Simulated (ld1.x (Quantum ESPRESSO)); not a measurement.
# A PAW potential for erbium, from input to tests

Do these settings give a usable potential? It is generated, then checked for transferability, scattering, ghosts and hardness.

Program: ld1.x (Quantum ESPRESSO) 7.5. Reference atom: PBE, scalar-relativistic, spherical and spin-unpolarised. All values are calculated.

### Step 1. The atom and the settings

Typed settings, in words:

- element: erbium (Er, Z = 68)
- type: PAW
- frozen core: [Kr] 4d10
- valence charge: 22
- reference configuration: 4f12 5s2 5p6 5d0 6s2 6p0
- partial waves: 5s (bound): rcut 1.60, rcutus 1.90 bohr; 6s (bound): rcut 1.60, rcutus 1.90 bohr; 5p (bound): rcut 2.00, rcutus 2.50 bohr; 6p (bound, empty): rcut 2.00, rcutus 2.50 bohr; 5d (bound, empty): rcut 2.20, rcutus 3.05 bohr; 5d channel at 0.25 Ry: rcut 2.20, rcutus 3.05 bohr; 4f (bound): rcut 0.95, rcutus 1.15 bohr; 4f channel at 0.5 Ry: rcut 0.95, rcutus 1.15 bohr
- local potential: all-electron potential smoothed inside 1.15 bohr (lloc = -1)
- core correction: Bessel-smoothed model core, default radius (core density twice the valence density)
- augmentation charge: PSQ, inside the norm-conserving radii

An earlier all-electron run gives the scale for the radii.

All-electron outer shells of the reference configuration (PBE, scalar-relativistic, ld1.x):

```tsv
shell	level (eV)	outermost node (bohr)	outermost maximum (bohr)
4p	-314.56	0.27	0.49
4d	-165.35	0.25	0.51
5s	-51.86	0.60	1.11
5p	-26.38	0.65	1.28
6s	-3.83	1.52	3.38
4f	-3.13	–	0.51
6p	-1.13	1.87	4.74
5d	-0.91	0.73	2.10
```

### Step 2. Generating the potential

Contents of Er.in:

```
 &input
   title='Er', zed=68., rel=1, dft='PBE', iswitch=3,
   config='[Xe] 4f12 5d0 6s2 6p0',
   nld=4, rlderiv=3.30, eminld=-6.0, emaxld=5.0, deld=0.02
 /
 &inputp
   pseudotype=3, lpaw=.true., tm=.true., lloc=-1, rcloc=1.15,
   nlcc=.true., new_core_ps=.true.,
   which_augfun='PSQ', rmatch_augfun_nc=.true.,
   file_pseudopw='Er.UPF', file_wfcaegen='ae.wfc', file_wfcncgen='nc.wfc', file_beta='beta', file_chi='chi', file_wfcusgen='us.wfc'
 /
8
5S  1  0   2.00   0.00  1.60  1.90  0.0
6S  2  0   2.00   0.00  1.60  1.90  0.0
5P  2  1   6.00   0.00  2.00  2.50  0.0
6P  3  1   0.00   0.00  2.00  2.50  0.0
5D  3  2   0.00   0.00  2.20  3.05  0.0
5D  3  2   0.00   0.25  2.20  3.05  0.0
4F  4  3  12.00   0.00  0.95  1.15  0.0
4F  4  3   0.00   0.50  0.95  1.15  0.0
 &test
   configts(1)='4f12 5s2 5p6 5d0 6s2 6p0'
 /
```

Launch:

```sh
ld1.x < Er.in > Er.out
```

The output, Er.out (without the banner and most projector matrices):

```text
     Program LD1 v.7.5
     --------------------------- All-electron run ----------------------------

     Er
     scalar relativistic calculation

     atomic number is 68.00
     dft =PBE   lsd =0 sic =0 latt =0  beta=0.20 tr2=1.0E-14
     Exchange-correlation= PBE
                           (   1   4   3   4   0   0   0)
     mesh =1267 r(mesh) = 100.03222 a.u. xmin = -7.00 dx = 0.01250
     1 Ry =  13.60569312 eV, c = 137.03599908

     n l     nl                  e(Ry)          e(Ha)          e(eV)
     1 0     1S 1( 2.00)     -4217.1390     -2108.5695    -57377.0984
     2 0     2S 1( 2.00)      -708.4555      -354.2277     -9639.0275
     2 1     2P 1( 6.00)      -626.5417      -313.2708     -8524.5339
     3 0     3S 1( 2.00)      -158.7371       -79.3686     -2159.7284
     3 1     3P 1( 6.00)      -133.8243       -66.9122     -1820.7729
     4 0     4S 1( 2.00)       -31.3107       -15.6554      -426.0042
     4 1     4P 1( 6.00)       -23.1195       -11.5597      -314.5563
     3 2     3D 1(10.00)      -102.6649       -51.3324     -1396.8267
     5 0     5S 1( 2.00)        -3.8116        -1.9058       -51.8596
     5 1     5P 1( 6.00)        -1.9391        -0.9695       -26.3823
     4 2     4D 1(10.00)       -12.1529        -6.0764      -165.3484
     4 3     4F 1(12.00)        -0.2304        -0.1152        -3.1351
     5 2     5D 1( 0.00)        -0.0672        -0.0336        -0.9139
     6 0     6S 1( 2.00)        -0.2816        -0.1408        -3.8307
     6 1     6P 1( 0.00)        -0.0833        -0.0416        -1.1331

     final scf error:  7.5E-15 reached in  36 iterations

     Etot =  -26172.745710 Ry,  -13086.372855 Ha, -356098.346315 eV

     Ekin =   28379.594836 Ry,   14189.797418 Ha,  386124.058287 eV
     Encl =  -64237.700355 Ry,  -32118.850178 Ha, -873998.437961 eV
     Eh   =   10240.621545 Ry,    5120.310772 Ha,  139330.754124 eV
     Exc  =    -555.261735 Ry,    -277.630867 Ha,   -7554.720765 eV

     normalization and overlap integrals

     s(1S/1S) =  1.000000  <r> =   0.0204  <r2> =    0.0006  r(max) =   0.0128
     s(2S/2S) =  1.000000  <r> =   0.0865  <r2> =    0.0088  r(max) =   0.0728
     s(2P/2P) =  1.000000  <r> =   0.0767  <r2> =    0.0072  r(max) =   0.0596
     s(3S/3S) =  1.000000  <r> =   0.2253  <r2> =    0.0580  r(max) =   0.2081
     s(3P/3P) =  1.000000  <r> =   0.2245  <r2> =    0.0584  r(max) =   0.2030
     s(4S/4S) =  1.000000  <r> =   0.5081  <r2> =    0.2915  r(max) =   0.4750
     s(4P/4P) =  1.000000  <r> =   0.5390  <r2> =    0.3307  r(max) =   0.4931
     s(3D/3D) =  1.000000  <r> =   0.2038  <r2> =    0.0487  r(max) =   0.1662
     s(5S/5S) =  1.000000  <r> =   1.2532  <r2> =    1.7706  r(max) =   1.1113
     s(5P/5P) =  1.000000  <r> =   1.4970  <r2> =    2.5602  r(max) =   1.2751
     s(4D/4D) =  1.000000  <r> =   0.5837  <r2> =    0.3958  r(max) =   0.5120
     s(4F/4F) =  1.000000  <r> =   0.8327  <r2> =    0.9773  r(max) =   0.5120
     s(5D/5D) =  1.000000  <r> =   3.6848  <r2> =   17.9426  r(max) =   2.1022
     s(6S/6S) =  1.000000  <r> =   4.0183  <r2> =   18.4506  r(max) =   3.3804
     s(6P/6P) =  1.000000  <r> =   5.8984  <r2> =   40.3831  r(max) =   4.7374

     ------------------------ End of All-electron run ------------------------

     --------------------- Generating PAW atomic setup --------------------

      Generating local potential from pseudized AE potential:
      Matching radius rcloc =   1.1500

      Local pseudo, rcloc= 1.139 Estimated cut-off energy=    19.16 Ry

      Computing core charge for nlcc:

       r > 0.67 : true rho core
      Core charge pseudized with two Bessel functions
      Integrated core pseudo-charge :  27.25
      Wfc-us  5S rcutus= 1.879  Estimated cut-off energy=    15.29 Ry
      Wfc-us  6S rcutus= 1.879  Estimated cut-off energy=    30.09 Ry
      Wfc-us  5P rcutus= 2.473  Estimated cut-off energy=    14.00 Ry
      Wfc-us  6P rcutus= 2.473  Estimated cut-off energy=    26.04 Ry
      Wfc-us  5D rcutus= 3.021  Estimated cut-off energy=    12.34 Ry
      Wfc-us  5D rcutus= 3.021  Estimated cut-off energy=    13.78 Ry
      Wfc-us  4F rcutus= 1.139  Estimated cut-off energy=   121.81 Ry
      Wfc-us  4F rcutus= 1.139  Estimated cut-off energy=   129.85 Ry

     Required augmentation: PSQ   radius:    3.050000

     Q pseudized with Bessel functions
     Expected ecutrho=     639.6305 due to l1=  3   l2=  3

     Estimated PAW energy = -886.036493 Ryd

     The PAW screened D coefficients
    18.25650     6.69858     0.00000     0.00000     0.00000     0.00000
     0.00000     0.00000
     6.69858     2.44467     0.00000     0.00000     0.00000     0.00000
     0.00000     0.00000
     0.00000     0.00000     1.02897     1.35509     0.00000     0.00000
     0.00000     0.00000
     0.00000     0.00000     1.35509     0.79624     0.00000     0.00000
     0.00000     0.00000
     0.00000     0.00000     0.00000     0.00000     0.02589     0.03525
     0.00000     0.00000
     0.00000     0.00000     0.00000     0.00000     0.03525     0.04324
     0.00000     0.00000
     0.00000     0.00000     0.00000     0.00000     0.00000     0.00000
    -3.03142    -1.61853
     0.00000     0.00000     0.00000     0.00000     0.00000     0.00000
    -1.61853    -0.85399

     The PAW descreened D coefficients (US)
     2.09917     0.40806     0.00000     0.00000     0.00000     0.00000
     0.00000     0.00000
     0.40806    -0.73532     0.00000     0.00000     0.00000     0.00000
     0.00000     0.00000
     0.00000     0.00000     3.16162     0.35357     0.00000     0.00000
     0.00000     0.00000
     0.00000     0.00000     0.35357    -1.16091     0.00000     0.00000
     0.00000     0.00000
     0.00000     0.00000     0.00000     0.00000     0.10647     0.17498
     0.00000     0.00000
     0.00000     0.00000     0.00000     0.00000     0.17498     0.20877
     0.00000     0.00000
     0.00000     0.00000     0.00000     0.00000     0.00000     0.00000
    11.63968     7.17506
     0.00000     0.00000     0.00000     0.00000     0.00000     0.00000
     7.17506     4.39824

     ------------------- End of pseudopotential generation -------------------

     [... the all-electron block is printed once more ...]


     Computing logarithmic derivative in   3.31767
     Computing logarithmic derivative in   3.31767
     Computing the partial wave expansion
     R is outside the sphere for l=    0 j= 0.00
     R is outside the sphere for l=    0 j= 0.00
     R is outside the sphere for l=    1 j= 0.00
     R is outside the sphere for l=    1 j= 0.00
     R is outside the sphere for l=    2 j= 0.00
     R is outside the sphere for l=    2 j= 0.00
     R is outside the sphere for l=    3 j= 0.00
     R is outside the sphere for l=    3 j= 0.00

     ---------------------- Testing the pseudopotential ----------------------

     Er
     scalar relativistic calculation

     atomic number is 68.00   valence charge is 22.00
     dft = SLA  PW   PBX  PBC   lsd =0 sic =0 latt =0  beta=0.20 tr2=1.0E-14
     mesh =1267 r(mesh) = 100.03222 xmin = -7.00 dx = 0.01250

     n l     nl             e AE (Ry)        e PS (Ry)    De AE-PS (Ry)
     4 3     4F   1(12.00)       -0.23043       -0.23066        0.00023
     1 0     5S   1( 2.00)       -3.81161       -3.81183        0.00022
     2 1     5P   1( 6.00)       -1.93906       -1.93926        0.00019
     3 2     5D   1( 0.00)       -0.06717       -0.06726        0.00009
     2 0     6S   1( 2.00)       -0.28155       -0.28162        0.00006
     3 1     6P   1( 0.00)       -0.08328       -0.08333        0.00005

     eps = 7.3E-15  iter = 12

     Etot =  -26172.745710 Ry,  -13086.372855 Ha, -356098.346315 eV
     Etotps =  -886.036451 Ry,    -443.018225 Ha,  -12055.140042 eV

     Ekin =     716.179180 Ry,     358.089590 Ha,    9744.114150 eV
     Encl =   -1420.205722 Ry,    -710.102861 Ha,  -19322.883221 eV
     Ehrt =     373.251541 Ry,     186.625771 Ha,    5078.345927 eV
     Ecxc =    -555.261451 Ry,    -277.630725 Ha,   -7554.716899 eV
     (Ecc =    -112.593145 Ry,     -56.296573 Ha,   -1531.907781 eV)

     ---------------------- End of pseudopotential test ----------------------
```

Wall time 2.7 s (1 thread of Neoverse-V2, shared host). (Generation and the later configuration tests together.)

All-electron and pseudo partial waves u(r) = r·R(r), from the program's wave files:

```tsv
r (bohr)	6s AE	6s PS
0.152	-0.0979	-0.1521
0.305	0.0838	-0.2839
0.458	0.1300	-0.3771
0.610	-0.0246	-0.4219
0.762	-0.1728	-0.4181
0.915	-0.2422	-0.3718
1.068	-0.2358	-0.2945
1.220	-0.1782	-0.1995
1.372	-0.0926	-0.0974
1.525	0.0047	0.0049
1.678	0.1019	0.1023
1.830	0.1920	0.1920
1.982	0.2722	0.2722
2.135	0.3417	0.3417
2.288	0.3997	0.3997
2.440	0.4466	0.4466
2.592	0.4836	0.4836
2.745	0.5120	0.5120
2.898	0.5326	0.5326
3.050	0.5464	0.5464
3.202	0.5544	0.5544
3.355	0.5573	0.5573
3.508	0.5557	0.5557
3.660	0.5503	0.5503
3.812	0.5417	0.5417
3.965	0.5302	0.5302
```

### Step 3. Testing the new file in other configurations

Contents of Er.test.in:

```
 &input
   title='Er', zed=68., rel=1, dft='PBE', iswitch=2,
   config='[Xe] 4f12 5d0 6s2 6p0'
 /
 &test
   file_pseudo='Er.UPF', nconf=8,
   configts(1)='4f12 5s2 5p6 5d0 6s2 6p0',
   configts(2)='4f12 5s2 5p6 5d0 6s1 6p0',
   configts(3)='4f12 5s2 5p6 5d0 6s0 6p0',
   configts(4)='4f11 5s2 5p6 5d0 6s0 6p0',
   configts(5)='4f12 5s2 5p6 5d0.5 6s1.5 6p0',
   configts(6)='4f12 5s2 5p6 5d1 6s0 6p0',
   configts(7)='4f13 5s2 5p6 5d0 6s0 6p0',
   configts(8)='4f12 5s2 5p6 5d0 6s0 6p1'
 /
```

Launch:

```sh
ld1.x < Er.test.in > Er.test.out
```

Er.test.out, the pseudopotential blocks, each with the warnings that came before it:

```text
     ---------------------- Testing the pseudopotential ----------------------

     Er
     scalar relativistic calculation

     atomic number is 68.00   valence charge is 22.00
     dft =SLA  PW   PBX  PBC   lsd =0 sic =0 latt =0  beta=0.20 tr2=1.0E-14
     mesh =1267 r(mesh) = 100.03222 xmin = -7.00 dx = 0.01250

     n l     nl             e AE (Ry)        e PS (Ry)    De AE-PS (Ry)
     4 3     4F   1(12.00)       -0.23043       -0.23066        0.00023
     1 0     5S   1( 2.00)       -3.81161       -3.81183        0.00022
     2 1     5P   1( 6.00)       -1.93906       -1.93926        0.00019
     3 2     5D   1( 0.00)       -0.06717       -0.06726        0.00009
     2 0     6S   1( 2.00)       -0.28155       -0.28162        0.00006
     3 1     6P   1( 0.00)       -0.08328       -0.08333        0.00005

     eps = 7.2E-15  iter = 12

     Etot =  -26172.745710 Ry,  -13086.372855 Ha, -356098.346315 eV
     Etotps =  -886.036451 Ry,    -443.018225 Ha,  -12055.140042 eV

     Ekin =     716.179180 Ry,     358.089590 Ha,    9744.114150 eV
     Encl =   -1420.205722 Ry,    -710.102861 Ha,  -19322.883220 eV
     Ehrt =     373.251541 Ry,     186.625771 Ha,    5078.345927 eV
     Ecxc =    -555.261451 Ry,    -277.630725 Ha,   -7554.716899 eV
     (Ecc =    -112.593145 Ry,     -56.296573 Ha,   -1531.907781 eV)

     ---------------------- End of pseudopotential test ----------------------

     ---------------------- Testing the pseudopotential ----------------------

     Er
     [...]
     n l     nl             e AE (Ry)        e PS (Ry)    De AE-PS (Ry)
     4 3     4F   1(12.00)       -0.71428       -0.71329       -0.00099
     1 0     5S   1( 2.00)       -4.30073       -4.30043       -0.00030
     2 1     5P   1( 6.00)       -2.42710       -2.42692       -0.00018
     3 2     5D   1( 0.00)       -0.48993       -0.48985       -0.00008
     2 0     6S   1( 1.00)       -0.66574       -0.66577        0.00003
     3 1     6P   1( 0.00)       -0.40271       -0.40330        0.00059

     eps = 7.5E-15  iter = 16

     Etot =  -26172.276656 Ry,  -13086.138328 Ha, -356091.964506 eV
     Etotps =  -885.567152 Ry,    -442.783576 Ha,  -12048.754915 eV
     dEtot_ae =       0.469054 Ry
     dEtot_ps =       0.469298 Ry,   Delta E=      -0.000244 Ry

     [...]
     ---------------------- End of pseudopotential test ----------------------

     Warning: n=2, l=1 expected 0 nodes, found 1
     ---------------------- Testing the pseudopotential ----------------------

     Er
     [...]
     n l     nl             e AE (Ry)        e PS (Ry)    De AE-PS (Ry)
     4 3     4F   1(12.00)       -1.28158       -1.29107        0.00949  !
     1 0     5S   1( 2.00)       -4.87461       -4.88099        0.00638  !
     2 1     5P   1( 6.00)       -2.99670       -3.00163        0.00494
     3 2     5D   1( 0.00)       -0.99065       -0.99266        0.00201
     2 0     6S   1( 0.00)       -1.09388       -1.09433        0.00045
     3 1     6P   1( 0.00)       -0.75666       -0.76349        0.00684  !

     eps = 1.0E-15  iter = 22

     Etot =  -26171.398004 Ry,  -13085.699002 Ha, -356080.009848 eV
     Etotps =  -884.687967 Ry,    -442.343984 Ha,  -12036.792993 eV
     dEtot_ae =       1.347706 Ry
     dEtot_ps =       1.348483 Ry,   Delta E=      -0.000778 Ry

     [...]
     ---------------------- End of pseudopotential test ----------------------

     BEWARE! Errors in PS-KS equations
     Warning: n=1, l=0 expected 0 nodes, found 1
     Warning: n=2, l=0 expected 1 nodes, found 4
     Warning: n=3, l=1 expected 1 nodes, found 5
     ---------------------- Testing the pseudopotential ----------------------

     Er
     [...]
     n l     nl             e AE (Ry)        e PS (Ry)    De AE-PS (Ry)
     4 3     4F   1(11.00)       -2.60479       -2.69822        0.09344  !
     1 0     5S   1( 2.00)       -6.02604       -6.02258       -0.00346
     2 1     5P   1( 6.00)       -4.06990       -4.29657        0.22667  !
     3 2     5D   1( 0.00)       -1.83607       -1.83607        0.00000
     2 0     6S   1( 0.00)       -1.74015       -1.74015        0.00000
     3 1     6P   1( 0.00)       -1.30360       -1.30360        0.00000

     eps = 1.3E-18  iter = 15

     Etot =  -26169.471292 Ry,  -13084.735646 Ha, -356053.795591 eV
     Etotps =  -563.726930 Ry,    -281.863465 Ha,   -7669.895609 eV
     dEtot_ae =       3.274418 Ry
     dEtot_ps =     322.309521 Ry,   Delta E=    -319.035103 Ry

     [...]
     ---------------------- End of pseudopotential test ----------------------

     ---------------------- Testing the pseudopotential ----------------------

     Er
     [...]
     n l     nl             e AE (Ry)        e PS (Ry)    De AE-PS (Ry)
     4 3     4F   1(12.00)       -0.20850       -0.20086       -0.00765  !
     1 0     5S   1( 2.00)       -3.78669       -3.78276       -0.00393
     2 1     5P   1( 6.00)       -1.91647       -1.91377       -0.00270
     3 2     5D   1( 0.50)       -0.05991       -0.05976       -0.00015
     2 0     6S   1( 1.50)       -0.27684       -0.27724        0.00040
     3 1     6P   1( 0.00)       -0.08448       -0.08465        0.00017

     eps = 2.3E-15  iter = 18

     Etot =  -26172.637897 Ry,  -13086.318949 Ha, -356096.879448 eV
     Etotps =  -885.928410 Ry,    -442.964205 Ha,  -12053.670073 eV
     dEtot_ae =       0.107813 Ry
     dEtot_ps =       0.108041 Ry,   Delta E=      -0.000228 Ry

     [...]
     ---------------------- End of pseudopotential test ----------------------

     ---------------------- Testing the pseudopotential ----------------------

     Er
     [...]
     n l     nl             e AE (Ry)        e PS (Ry)    De AE-PS (Ry)
     4 3     4F   1(12.00)       -0.60268       -0.57710       -0.02557  !
     1 0     5S   1( 2.00)       -4.18088       -4.16819       -0.01269  !
     2 1     5P   1( 6.00)       -2.31454       -2.30567       -0.00887  !
     3 2     5D   1( 1.00)       -0.42019       -0.41883       -0.00137
     2 0     6S   1( 0.00)       -0.61680       -0.61785        0.00105
     3 1     6P   1( 0.00)       -0.37013       -0.37057        0.00044

     eps = 4.1E-15  iter = 21

     Etot =  -26172.090070 Ry,  -13086.045035 Ha, -356089.425883 eV
     Etotps =  -885.378832 Ry,    -442.689416 Ha,  -12046.192685 eV
     dEtot_ae =       0.655640 Ry
     dEtot_ps =       0.657619 Ry,   Delta E=      -0.001979 Ry

     [...]
     ---------------------- End of pseudopotential test ----------------------
```

3 tests gave no usable energy difference (4f11 5s2 5p6 5d0 6s0 6p0; 4f13 5s2 5p6 5d0 6s0 6p0; 4f12 5s2 5p6 5d0 6s0 6p1); the test run stopped with "negative rho".

Excitation and ionisation energies from 4f12 5s2 5p6 5d0 6s2 6p0, with the error of the potential. A star marks tests that logged a warning.

| valence configuration | charge | ΔE all-electron (eV) | error AE − PS (meV) |
| --- | --- | --- | --- |
| 4f12 5s2 5p6 5d0 6s1 6p0 | +1 | 6.382 | -3.3 |
| 4f12 5s2 5p6 5d0 6s0 6p0 * | +2 | 18.336 | -11 |
| 4f12 5s2 5p6 5d0.5 6s1.5 6p0 | 0 | 1.467 | -3.1 |
| 4f12 5s2 5p6 5d1 6s0 6p0 | +1 | 8.920 | -27 |

### Step 4. Does it scatter like the atom?

Taken from the files of the generation run. The phase is arctan(r·u′/u) with u = r·R, unwrapped, with energies in Ry. A pole is an energy at which the radial function vanishes at the test radius. The pseudo phase is shifted by a multiple of π to meet the all-electron one at the reference energy. Levels narrower than the energy grid can be missing from the poles. Left out: s, p, where the overlap operator is not positive , so their phases aren't trusted. The last column is the largest difference on the grid between −1 and +1 Ry.

```tsv
channel	radius (bohr)	reference (Ry)	poles AE	poles PS	window around the reference with phases within 0.05 rad (Ry)	largest difference near zero (rad)
d	3.32	-0.07	0.45, 4.34	0.45, 4.07	below 1.9	0.001
f	3.32	-0.23	-0.22, 2.80	-0.22, 2.80	the whole range	0.001
```

Phases (rad) along the scan:

```tsv
E (Ry)	f AE	f PS	d AE	d PS
-6.00	1.453	1.453	1.447	1.447
-5.48	1.448	1.448	1.442	1.441
-4.96	1.443	1.443	1.435	1.435
-4.44	1.437	1.437	1.427	1.427
-3.92	1.429	1.429	1.417	1.417
-3.40	1.420	1.420	1.406	1.406
-2.88	1.410	1.410	1.391	1.391
-2.36	1.396	1.396	1.371	1.371
-1.84	1.379	1.379	1.343	1.343
-1.32	1.355	1.355	1.296	1.296
-0.80	1.319	1.319	1.195	1.195
-0.28	1.143	1.142	0.698	0.698
0.24	-1.939	-1.939	-1.413	-1.413
0.76	-2.177	-2.177	-1.701	-1.701
1.28	-3.214	-3.214	-1.889	-1.891
1.80	-4.343	-4.344	-2.384	-2.410
2.32	-4.604	-4.605	-3.973	-4.031
2.84	-4.719	-4.719	-4.456	-4.482
3.36	-4.807	-4.807	-4.597	-4.617
3.88	-4.921	-4.922	-4.668	-4.691
4.40	-5.227	-5.231	-4.717	-4.749
4.92	-6.924	-6.937	-4.760	-4.812
```

### Step 5. Cutoff and ghost test in a Bessel basis

A separate test, outside the generator: the pseudo-atom's Hamiltonian at the reference potential is diagonalised in spherical Bessel functions j_l(qr) that vanish at 20 bohr, with q² up to the cutoff.

No cutoffs are read. The overlap operator is not positive in s, p (lowest eigenvalue -0.899), so the test is not defined there. The ghost test is not conclusive.

### Step 6. Summary of results

| quantity | value |
| --- | --- |
| cutoffs | not determined |
| bound ghosts | not determined |
| largest test error (AE − PS) | -27 meV, for 4f12 5s2 5p6 5d1 6s0 6p0 (3 tests unsolved) |
| largest phase difference near zero energy, channels read | 0.001 rad |
| lowest eigenvalue of the overlap (Bessel basis) | -0.899 (s) |
| density cutoff estimated by the generator | 640 Ry |

**Reading.** The overlap operator is not positive definite in s, p, so a plane-wave run would break down once the basis is large enough. By total energies transferability is fair where solved: the largest error is 27 meV on 8.9 eV, for 4f12 5s2 5p6 5d1 6s0 6p0. The test run broke off, so later configurations gave nothing; the verdict rests on few tests. No cutoffs are read. Ghosts could not be judged. 
